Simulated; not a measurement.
# C13O slab: levels of theory, part 3 of 3

Aim: for C13O slab, compare levels of theory.

DFT r2SCAN+rVV10, scalar-relativistic, plane waves, PAW, and further levels as typed in the inputs.

### Step 4. Relaxing the atoms: custom functional+rVV10

Against the reference cell of the series, 1 atom is moved.

File input.yaml:

```yaml
crystal:
  lattice:
    - [3.69, 2.1304224933, 0.0]
    - [-3.69, 2.1304224933, 0.0]
    - [0.0, 0.0, 21.35]
  atoms:
    - { symbol: C, position: [0.0, 0.0, 0.5784543326] }
    - { symbol: C, position: [0.3333333333, 0.3333333333, 0.5784543326] }
    - { symbol: C, position: [0.0, 0.0, 0.4215456674] }
    - { symbol: C, position: [0.3333333333, 0.0, 0.4215456674] }
    - { symbol: C, position: [0.3333333333, 0.6666666667, 0.5784543326] }
    - { symbol: C, position: [0.6666666667, 1.0, 0.5784543326] }
    - { symbol: C, position: [0.3333333333, 0.6666666667, 0.4215456674] }
    - { symbol: C, position: [0.6666666667, 0.6666666667, 0.4215456674] }
    - { symbol: C, position: [0.6666666667, 0.3333333333, 0.5784543326] }
    - { symbol: C, position: [1.0, 0.6666666667, 0.5784543326] }
    - { symbol: C, position: [0.6666666667, 0.3333333333, 0.4215456674] }
    - { symbol: C, position: [1.0, 0.3333333333, 0.4215456674] }
    - { symbol: C, position: [0.2816482473, 0.0892363232, 0.7274004684] }
    - { symbol: O, position: [0.4105691057, -0.0772357724, 0.7259953162] }
scf:
  occupations: { method: gaussian, width: 0.05 }
output:
  forces: true
hamiltonian:
  xc: { exchange: rpw86, correlation: pbe }
  dispersion: rvv10
kpoints:
  mp_grid: { grid: [6, 6, 1] }
efield:
  axis: 3
  dipole_correction: true
relax:
  f_tol: 0.004
  max_steps: 50
  constraints: [{ sites: [0, 1, 2, 3, 4, 5, 6, 7, 8, 9, 10, 11] }]
```

Started as:

```sh
$ dft run input.yaml --threads 8 --pin off --max-ram 12288MiB --backend cpu --events-out ev --progress --plain --runs-dir out
```

The program printed:

```text
Warning: RAYON_NUM_THREADS=8 ignored (pool sized by the plan → 8); use --threads N
Engine: dft, aarch64-unknown-linux-gnu
Pseudopotentials: kind: paw
Pseudopotential: C, paw, valence charge 4, recommended cutoff 420 eV (normal), C.paw
Pseudopotential: O, paw, valence charge 6, recommended cutoff 420 eV (normal), O.paw
Functional definition: unnamed
  exchange = rpw86_x
  correlation = pbe_c + rvv10(6.3, 0.0093)
Crystal: 14 atoms, lattice volume = 335.676 Å³
Basis set: ecut = 420 eV, 6545 PW (Γ), exchange–correlation on 64×64×320 points (8 copies of the dense FFT grid, shifted against one another)
Bands: 43, of which v1, the nominal top of the filled ones, is band 29 counted from 1 (28 counted from 0)
Symmetry: 1 space group operations
Space group: P1 (ITA 1), of the structure as read, at distance tolerance 6.9e-5 Å
k-points: 20 of 36 (time reversal used)
Non-local potential: C, projectors of the file, l = 0: 2, l = 1: 2, l = 2: 1
Non-local potential: O, projectors of the file, l = 0: 2, l = 1: 2, l = 2: 1
PAW form: soft (Blöchl's): semilocal exchange-correlation on the pseudo side does not see the compensation charge
rVV10 density: all electrons in the spheres
PAW frozen core: C, regenerated for the run's functional, and the local potential with it (the file was generated under x = pbe(κ = 0.804, μ = 0.2195149727645171), c = pbe(β = 0.06672455060314922))
PAW frozen core: O, regenerated for the run's functional, and the local potential with it (the file was generated under x = pbe(κ = 0.804, μ = 0.2195149727645171), c = pbe(β = 0.06672455060314922))
PAW one-centre angular grid: C, 110 points (default); XC on 64 Gauss nodes
PAW one-centre angular grid: O, 110 points (default); XC on 64 Gauss nodes
Initial density: superposition of atomic densities (neutral atoms: chi_scale 0, normalization atom), corrected by the library's trained network
Initial wavefunctions: pseudopotential atomic-orbital guess
Functional: x = rpw86, c = pbe(β = 0.06672455060314922) + rvv10(b = 6.3, C = 0.0093)
SCF iter   1: F=—  HF=-3873.007902 eV  |F-HF|=—  |Δ(HF+E_count)|=         —  Δρ=5.97e-3  dr2=1.46e-1  ethr=1.77e-3  p=-0.072 e·Å  D=-3.87e-2 V/Å  ΔV_dip=0.83 eV  dr2_dipole=2.46e-2  V_vac-E_F(+/−)=5.30/4.47 eV  ⟨swp⟩=15.0  Hψ=6390  notcnv=0  defer=40
efield: sawtooth ramp at fractional position 0.0245 (placed from the atoms, in the widest stretch of the axis that holds none; the zero of the levels goes with the place), width 0.1000; the density the first Hamiltonian is built on has a dipole p = -0.072 e·Å; the dipole correction subtracts the counter field D = -3.87e-2 V/Å, which shifts the + side's vacuum level by +0.83 eV against the − side's; the planar-averaged density in the ramp window peaks in size at 1.0e-4 e/Å³
preconditioner: auto → LDOS  [insulator: Δε(μ)=0.092 eV  Ē_g=13.989 eV  σ=0.050 eV  W_gap=0.81  n_scr=54 (ndim 8)  ℏωp=15.2 eV  f_vac=0.569  D(μ)=0.97/eV (n_scr^D=4)  ε∞_Penn≈2.2  β→1.0]
SCF iter   2: F=—  HF=-3873.018154 eV  |F-HF|=—  |Δ(HF+E_count)|=   1.03e-2  Δρ=5.59e-3  dr2=1.98e-1  ethr=2.52e-4  p=0.027 e·Å  D=1.44e-2 V/Å  ΔV_dip=-0.31 eV  dr2_dipole=3.35e-2  V_vac-E_F(+/−)=3.93/4.24 eV  ⟨swp⟩=3.2  Hψ=1815  notcnv=0  defer=171
preconditioner: auto → Resta (q_TF=auto, 2.036 Å⁻¹)  ε∞=2.2  [insulator: Δε(μ)=0.164 eV  Ē_g=13.745 eV  σ=0.050 eV  W_gap=0.98  n_scr=54 (ndim 8)  ℏωp=15.2 eV  f_vac=0.567  D(μ)=0.13/eV (n_scr^D=0)  ε∞_Penn≈2.2  vacuum switching on, ρ_ref=1.4e-2 e/Å³  β→0.5]
SCF iter   3: F=—  HF=-3872.980427 eV  |F-HF|=—  |Δ(HF+E_count)|=   3.77e-2  Δρ=1.67e-3  dr2=2.55e-2  ethr=2.52e-4  p=-0.028 e·Å  D=-1.49e-2 V/Å  ΔV_dip=0.32 eV  dr2_dipole=6.44e-3  V_vac-E_F(+/−)=4.58/4.27 eV  ⟨swp⟩=2.4  Hψ=1723  notcnv=0  defer=163
SCF iter   4: F=—  HF=-3872.980354 eV  |F-HF|=—  |Δ(HF+E_count)|=   7.24e-5  Δρ=1.21e-3  dr2=2.60e-2  ethr=4.39e-5  p=-0.009 e·Å  D=-5.12e-3 V/Å  ΔV_dip=0.11 eV  dr2_dipole=6.03e-3  V_vac-E_F(+/−)=4.44/4.33 eV  ⟨swp⟩=1.3  Hψ=965  notcnv=0  defer=169
SCF iter   5: F=—  HF=-3872.979229 eV  |F-HF|=—  |Δ(HF+E_count)|=   1.13e-3  Δρ=5.74e-4  dr2=6.00e-3  ethr=4.39e-5  p=-0.012 e·Å  D=-6.69e-3 V/Å  ΔV_dip=0.14 eV  dr2_dipole=1.35e-3  V_vac-E_F(+/−)=4.45/4.31 eV  ⟨swp⟩=1.1  Hψ=765  notcnv=0  defer=169
SCF iter   6: F=—  HF=-3872.979310 eV  |F-HF|=—  |Δ(HF+E_count)|=   8.07e-5  Δρ=1.71e-4  dr2=1.59e-4  ethr=1.03e-5  p=-0.014 e·Å  D=-7.31e-3 V/Å  ΔV_dip=0.16 eV  dr2_dipole=1.85e-5  V_vac-E_F(+/−)=4.45/4.29 eV  ⟨swp⟩=1.3  Hψ=703  notcnv=0  defer=169
SCF iter   7: F=—  HF=-3872.979155 eV  |F-HF|=—  |Δ(HF+E_count)|=   1.54e-4  Δρ=7.67e-5  dr2=2.10e-5  ethr=2.75e-7  p=-0.013 e·Å  D=-7.06e-3 V/Å  ΔV_dip=0.15 eV  dr2_dipole=1.37e-7  V_vac-E_F(+/−)=4.44/4.29 eV  ⟨swp⟩=2.0  Hψ=1114  notcnv=0  defer=169
SCF iter   8: F=—  HF=-3872.979157 eV  |F-HF|=—  |Δ(HF+E_count)|=   1.38e-6  Δρ=2.64e-5  dr2=2.00e-6  ethr=3.62e-8  p=-0.013 e·Å  D=-7.00e-3 V/Å  ΔV_dip=0.15 eV  dr2_dipole=5.89e-10  V_vac-E_F(+/−)=4.44/4.29 eV  ⟨swp⟩=2.5  Hψ=1210  notcnv=0  defer=169
SCF iter   9: F=—  HF=-3872.979157 eV  |F-HF|=—  |Δ(HF+E_count)|=   3.29e-8  Δρ=1.01e-5  dr2=4.12e-7  ethr=3.45e-9  p=-0.013 e·Å  D=-7.00e-3 V/Å  ΔV_dip=0.15 eV  dr2_dipole=1.54e-9  V_vac-E_F(+/−)=4.44/4.29 eV  ⟨swp⟩=2.0  Hψ=1237  notcnv=0  defer=169
SCF iter  10: F=-3872.979157 eV  HF=-3872.979156 eV  |F-HF|=9.03e-8  |Δ(HF+E_count)|=   4.40e-8  Δρ=3.23e-6  dr2=3.32e-8  ethr=6.90e-10  p=-0.013 e·Å  D=-6.99e-3 V/Å  ΔV_dip=0.15 eV  dr2_dipole=2.46e-9  V_vac-E_F(+/−)=4.44/4.29 eV  ⟨swp⟩=4.2  Hψ=2596  notcnv=0
SCF 1 converged in 10 iterations: F = -3872.979157 eV  dr2 = 3.32e-8
relax step   1: F+E_penalty+E_count = -3872.97915658 eV  Δ(F+E_penalty+E_count) = +0.000e0 eV  max|allowed force component| = 5.633e0 eV/Å  Δτ_max = 0.0000 Å  (10 SCF iters, dr2 threshold 4.00e-7 eV, accepted)
[... from here on, the SCF cycles and remarks between the steps are left out ...]
relax step   2: F+E_penalty+E_count = -3873.05694886 eV  Δ(F+E_penalty+E_count) = -7.779e-2 eV  max|allowed force component| = 2.704e0 eV/Å  Δτ_max = 0.1918 Å  (6 SCF iters, dr2 threshold 1.00e-4 eV, accepted)
relax step   3: F+E_penalty+E_count = -3872.90620695 eV  Δ(F+E_penalty+E_count) = +1.507e-1 eV  max|allowed force component| = 5.451e0 eV/Å  Δτ_max = 0.1950 Å  (6 SCF iters, dr2 threshold 1.00e-4 eV, rejected (line search))
relax step   4: F+E_penalty+E_count = -3873.09751435 eV  Δ(F+E_penalty+E_count) = -4.057e-2 eV  max|allowed force component| = 1.061e-1 eV/Å  Δτ_max = 0.0713 Å  (8 SCF iters, dr2 threshold 1.00e-7 eV, accepted)
relax step   5: F+E_penalty+E_count = -3873.09884308 eV  Δ(F+E_penalty+E_count) = -1.329e-3 eV  max|allowed force component| = 1.820e-1 eV/Å  Δτ_max = 0.0418 Å  (6 SCF iters, dr2 threshold 7.04e-7 eV, accepted)
relax step   6: F+E_penalty+E_count = -3873.09998064 eV  Δ(F+E_penalty+E_count) = -1.138e-3 eV  max|allowed force component| = 1.580e-2 eV/Å  Δτ_max = 0.0627 Å  (7 SCF iters, dr2 threshold 2.07e-6 eV, accepted)
relax step   7: F+E_penalty+E_count = -3873.07604692 eV  Δ(F+E_penalty+E_count) = +2.393e-2 eV  max|allowed force component| = 2.029e0 eV/Å  Δτ_max = 0.1456 Å  (8 SCF iters, rejected (line search))
relax step   8: F+E_penalty+E_count = -3873.10062305 eV  Δ(F+E_penalty+E_count) = -6.424e-4 eV  max|allowed force component| = 4.910e-3 eV/Å  Δτ_max = 0.0634 Å  (8 SCF iters, accepted)
relax step   9: F+E_penalty+E_count = -3873.10064981 eV  Δ(F+E_penalty+E_count) = -2.675e-5 eV  max|allowed force component| = 3.389e-1 eV/Å  Δτ_max = 0.0976 Å  (8 SCF iters, accepted)
relax step  10: F+E_penalty+E_count = -3873.10053930 eV  Δ(F+E_penalty+E_count) = +1.105e-4 eV  max|allowed force component| = 3.970e-1 eV/Å  Δτ_max = 0.0665 Å  (6 SCF iters, dr2 threshold 1.11e-5 eV, rejected (line search))
relax step  11: F+E_penalty+E_count = -3873.10157314 eV  Δ(F+E_penalty+E_count) = -9.233e-4 eV  max|allowed force component| = 3.840e-2 eV/Å  Δτ_max = 0.0323 Å  (7 SCF iters, dr2 threshold 1.00e-7 eV, accepted)
relax step  12: F+E_penalty+E_count = -3873.10220962 eV  Δ(F+E_penalty+E_count) = -6.365e-4 eV  max|allowed force component| = 1.456e-2 eV/Å  Δτ_max = 0.0732 Å  (8 SCF iters, dr2 threshold 9.21e-8 eV, accepted)
relax step  13: F+E_penalty+E_count = -3873.10316499 eV  Δ(F+E_penalty+E_count) = -9.554e-4 eV  max|allowed force component| = 7.013e-2 eV/Å  Δτ_max = 0.1099 Å  (8 SCF iters, accepted)
relax step  14: F+E_penalty+E_count = -3873.10462324 eV  Δ(F+E_penalty+E_count) = -1.458e-3 eV  max|allowed force component| = 3.013e-2 eV/Å  Δτ_max = 0.1655 Å  (8 SCF iters, dr2 threshold 7.07e-7 eV, accepted)
relax step  15: F+E_penalty+E_count = -3873.10637628 eV  Δ(F+E_penalty+E_count) = -1.753e-3 eV  max|allowed force component| = 1.827e-1 eV/Å  Δτ_max = 0.1952 Å  (8 SCF iters, dr2 threshold 1.68e-7 eV, accepted)
relax step  16: F+E_penalty+E_count = -3873.10750409 eV  Δ(F+E_penalty+E_count) = -1.128e-3 eV  max|allowed force component| = 3.690e-1 eV/Å  Δτ_max = 0.1916 Å  (7 SCF iters, dr2 threshold 6.16e-6 eV, accepted)
relax step  17: F+E_penalty+E_count = -3873.10962657 eV  Δ(F+E_penalty+E_count) = -2.122e-3 eV  max|allowed force component| = 3.586e-2 eV/Å  Δτ_max = 0.1955 Å  (7 SCF iters, dr2 threshold 1.00e-4 eV, accepted)
relax step  18: F+E_penalty+E_count = -3873.10962703 eV  Δ(F+E_penalty+E_count) = -4.570e-7 eV  max|allowed force component| = 3.558e-2 eV/Å  Δτ_max = 0.0000 Å  (4 SCF iters, accepted)
relax step  19: F+E_penalty+E_count = -3873.10802257 eV  Δ(F+E_penalty+E_count) = +1.604e-3 eV  max|allowed force component| = 5.018e-1 eV/Å  Δτ_max = 0.1936 Å  (8 SCF iters, dr2 threshold 7.91e-8 eV, rejected (line search))
relax step  20: F+E_penalty+E_count = -3873.10995154 eV  Δ(F+E_penalty+E_count) = -3.245e-4 eV  max|allowed force component| = 1.995e-1 eV/Å  Δτ_max = 0.0950 Å  (8 SCF iters, dr2 threshold 7.91e-8 eV, accepted)
relax step  21: F+E_penalty+E_count = -3873.11057509 eV  Δ(F+E_penalty+E_count) = -6.236e-4 eV  max|allowed force component| = 2.078e-2 eV/Å  Δτ_max = 0.0973 Å  (6 SCF iters, dr2 threshold 3.92e-5 eV, accepted)
relax step  22: F+E_penalty+E_count = -3873.11057795 eV  Δ(F+E_penalty+E_count) = -2.852e-6 eV  max|allowed force component| = 1.904e-2 eV/Å  Δτ_max = 0.0000 Å  (4 SCF iters, accepted)
relax step  23: F+E_penalty+E_count = -3873.11055009 eV  Δ(F+E_penalty+E_count) = +2.786e-5 eV  max|allowed force component| = 8.957e-2 eV/Å  Δτ_max = 0.1480 Å  (8 SCF iters, rejected (line search))
relax step  24: F+E_penalty+E_count = -3873.11063762 eV  Δ(F+E_penalty+E_count) = -5.967e-5 eV  max|allowed force component| = 2.099e-2 eV/Å  Δτ_max = 0.0714 Å  (8 SCF iters, accepted)
relax step  25: F+E_penalty+E_count = -3873.11042222 eV  Δ(F+E_penalty+E_count) = +2.154e-4 eV  max|allowed force component| = 1.666e-1 eV/Å  Δτ_max = 0.0716 Å  (7 SCF iters, dr2 threshold 3.70e-7 eV, rejected (line search))
relax step  26: F+E_penalty+E_count = -3873.11048566 eV  Δ(F+E_penalty+E_count) = +1.520e-4 eV  max|allowed force component| = 1.697e-1 eV/Å  Δτ_max = 0.0345 Å  (7 SCF iters, dr2 threshold 1.00e-7 eV, rejected (line search))
relax step  27: F+E_penalty+E_count = -3873.11073440 eV  Δ(F+E_penalty+E_count) = -9.678e-5 eV  max|allowed force component| = 3.690e-3 eV/Å  Δτ_max = 0.0162 Å  (6 SCF iters, dr2 threshold 1.00e-7 eV, accepted)
relax step  28: F+E_penalty+E_count = -3873.11073444 eV  Δ(F+E_penalty+E_count) = -3.939e-8 eV  max|allowed force component| = 3.623e-3 eV/Å  Δτ_max = 0.0000 Å  (3 SCF iters, accepted)
relax step  29: F+E_penalty+E_count = -3873.11073437 eV  Δ(F+E_penalty+E_count) = +6.658e-8 eV  max|allowed force component| = 1.378e-2 eV/Å  Δτ_max = 0.0295 Å  (8 SCF iters, rejected (line search))
relax step  30: F+E_penalty+E_count = -3873.11073912 eV  Δ(F+E_penalty+E_count) = -4.679e-6 eV  max|allowed force component| = 6.918e-3 eV/Å  Δτ_max = 0.0143 Å  (7 SCF iters, accepted)
relax step  31: F+E_penalty+E_count = -3873.11073967 eV  Δ(F+E_penalty+E_count) = -5.497e-7 eV  max|allowed force component| = 3.111e-3 eV/Å  Δτ_max = 0.0017 Å  (5 SCF iters, dr2 threshold 4.61e-8 eV, accepted)
relax step  32: F+E_penalty+E_count = -3873.11073969 eV  Δ(F+E_penalty+E_count) = -2.734e-8 eV  max|allowed force component| = 3.089e-3 eV/Å  Δτ_max = 0.0000 Å  (3 SCF iters, accepted)
SCF converged after 3 iterations
Free energy (F): -3873.110740 eV
Harris-Foulkes:  -3873.110740 eV  (|F-HF|=8.19e-11)
Internal energy: -3873.107705 eV  (E = F + TS)
E sigma→0 (E₀):  -3873.109222 eV
Entropy (-TS):   -0.003035 eV (-0.217 meV/atom)
Fermi energy:    -0.191063 eV
Dipole field:    D = -0.005350 V/Å  (p = -0.009925 e·Å, saw-weighted, corrected)
Work function:   Φ+ = 4.4084 eV   Φ− = 4.2942 eV
Levels:          The Fermi level and band energies are counted from a zero that moves with the ramp; work functions are not
--- Per-component energies (eV) ---
  E_band       = -557.118770
  E_kinetic    = 1349.647807
  E_local      = -27782.472500  (includes V_loc(G=0)·N_el)
  E_nonlocal   = 413.615225
  E_hartree    = 13225.316289
  E_xc         = -692.829466
  E_vxc        = -861.688554  (∫ρ·V_xc dr)
  E_paw        = -1496.849775  (= ΣΔE_a)
  E_vpaw       = -126.634765  (= ΣTr[D̂ρ^β])
  E_aug_tail   = 0.002035  (compensation charges beyond the density's cutoff)
  E_efield     = 0.000027  (sawtooth field / dipole correction)
  E_vefield    = -0.221098  (∫n·V_field dr)
  E_ewald      = 11110.528892
  E_core_change = -0.066239  (= ΣΔE_core)
  E_smearing   = -0.003035  (= −TS)
  E_closure    = 0.000000  (closes the sum)
  Σ components = -3873.110740   (vs F -3873.110740, Δ=0.00e0)
--- Forces (eV/Å), atoms counted from 1 ---
  atom   1  C     -0.00397535     0.00363189    -0.03132274
  atom   2  C     -0.00145479     0.00651298     0.00580444
  atom   3  C     -0.00024635     0.00009501     0.01196885
  atom   4  C      0.00065489     0.00073833    -0.02210778
  atom   5  C     -0.00278025    -0.01053237    -0.00463633
  atom   6  C     -0.01313099     0.00762460     0.03056648
  atom   7  C     -0.00012600    -0.00030124     0.01254519
  atom   8  C      0.00030648    -0.00079394    -0.02183402
  atom   9  C      0.00694390     0.00621788    -0.00229568
  atom  10  C      0.01444626    -0.01378339     0.03224658
  atom  11  C      0.00031377     0.00006562     0.01244667
  atom  12  C     -0.00099616     0.00016493    -0.02345043
  atom  13  C      0.00308879     0.00009753     0.00181543
  atom  14  O     -0.00303676     0.00024243    -0.00176694
  max |Σ_I F_I| component: 2.03e-5 eV/Å
--- Relaxed structure (32 steps of the walk, 24 accepted, 0 SCFs on fresh bases) ---
  F+E_penalty+E_count = -3873.11073969 eV   max|allowed force component| = 3.089e-3 eV/Å
  atoms:
    - { symbol: C, position: [0.0, 0.0, 0.5784543326] }
    - { symbol: C, position: [0.33333333330000003, 0.33333333330000003, 0.5784543326] }
    - { symbol: C, position: [0.0, 0.0, 0.4215456674] }
    - { symbol: C, position: [0.33333333330000003, 0.0, 0.4215456674] }
    - { symbol: C, position: [0.33333333330000003, 0.6666666667, 0.5784543326] }
    - { symbol: C, position: [0.6666666667, 1.0, 0.5784543326] }
    - { symbol: C, position: [0.33333333330000003, 0.6666666667, 0.4215456674] }
    - { symbol: C, position: [0.6666666667, 0.6666666667, 0.4215456674] }
    - { symbol: C, position: [0.6666666667, 0.33333333330000003, 0.5784543326] }
    - { symbol: C, position: [1.0, 0.6666666667, 0.5784543326] }
    - { symbol: C, position: [0.6666666667, 0.33333333330000003, 0.4215456674] }
    - { symbol: C, position: [1.0000000000000002, 0.3333333333, 0.4215456674] }
    - { symbol: C, position: [0.08032934089307299, 0.25267887839973663, 0.7223167098492812] }
    - { symbol: O, position: [0.21240648040915874, 0.11818134426685425, 0.7490319604852431] }
```

It took 91 s on 8 threads of Arm Neoverse V2, shared host; peak memory 1 GiB.

The steps of the relaxation:

| step | energy from step 1 (eV/cell) | largest force component (eV/Å) |
| --- | --- | --- |
| 1 | 0.0000 | 5.6335 |
| 2 | -0.0778 | 2.7041 |
| 3 | 0.0730 | 5.4508 |
| 4 | -0.1184 | 0.1061 |
| 5 | -0.1197 | 0.1820 |
| 6 | -0.1208 | 0.0158 |
| 7 | -0.0969 | 2.0287 |
| 8 | -0.1215 | 0.0049 |
| 9 | -0.1215 | 0.3389 |
| 10 | -0.1214 | 0.3970 |
| 11 | -0.1224 | 0.0384 |
| 12 | -0.1231 | 0.0146 |
| 13 | -0.1240 | 0.0701 |
| 14 | -0.1255 | 0.0301 |
| 15 | -0.1272 | 0.1827 |
| 16 | -0.1283 | 0.3690 |
| 17 | -0.1305 | 0.0359 |
| 18 | -0.1305 | 0.0356 |
| 19 | -0.1289 | 0.5018 |
| 20 | -0.1308 | 0.1995 |
| 21 | -0.1314 | 0.0208 |
| 22 | -0.1314 | 0.0190 |
| 23 | -0.1314 | 0.0896 |
| 24 | -0.1315 | 0.0210 |
| 25 | -0.1313 | 0.1666 |
| 26 | -0.1313 | 0.1698 |
| 27 | -0.1316 | 0.0037 |
| 28 | -0.1316 | 0.0036 |
| 29 | -0.1316 | 0.0138 |
| 30 | -0.1316 | 0.0069 |
| 31 | -0.1316 | 0.0031 |
| 32 | -0.1316 | 0.0031 |

Step 1 is the start. Steps 3, 7, 10, 19, 23, 25, 26, 29 were tried and not accepted.

### Step 5. The runs side by side

The summary covers parts 1 to 3.

```
step                    level  energy (eV)  gap on the mesh (eV)     time
   2             r2SCAN+rVV10    -3835.397                   n/a   10 min
   3                   r2SCAN    -3838.228                   n/a  2.8 min
   4  custom functional+rVV10    -3873.109                   n/a     91 s
```

Totals of different systems or levels have different zeros; only balanced differences at one level mean anything.

In words: The final runs have no spin polarisation, so no magnetic state was tried and one may lie lower.
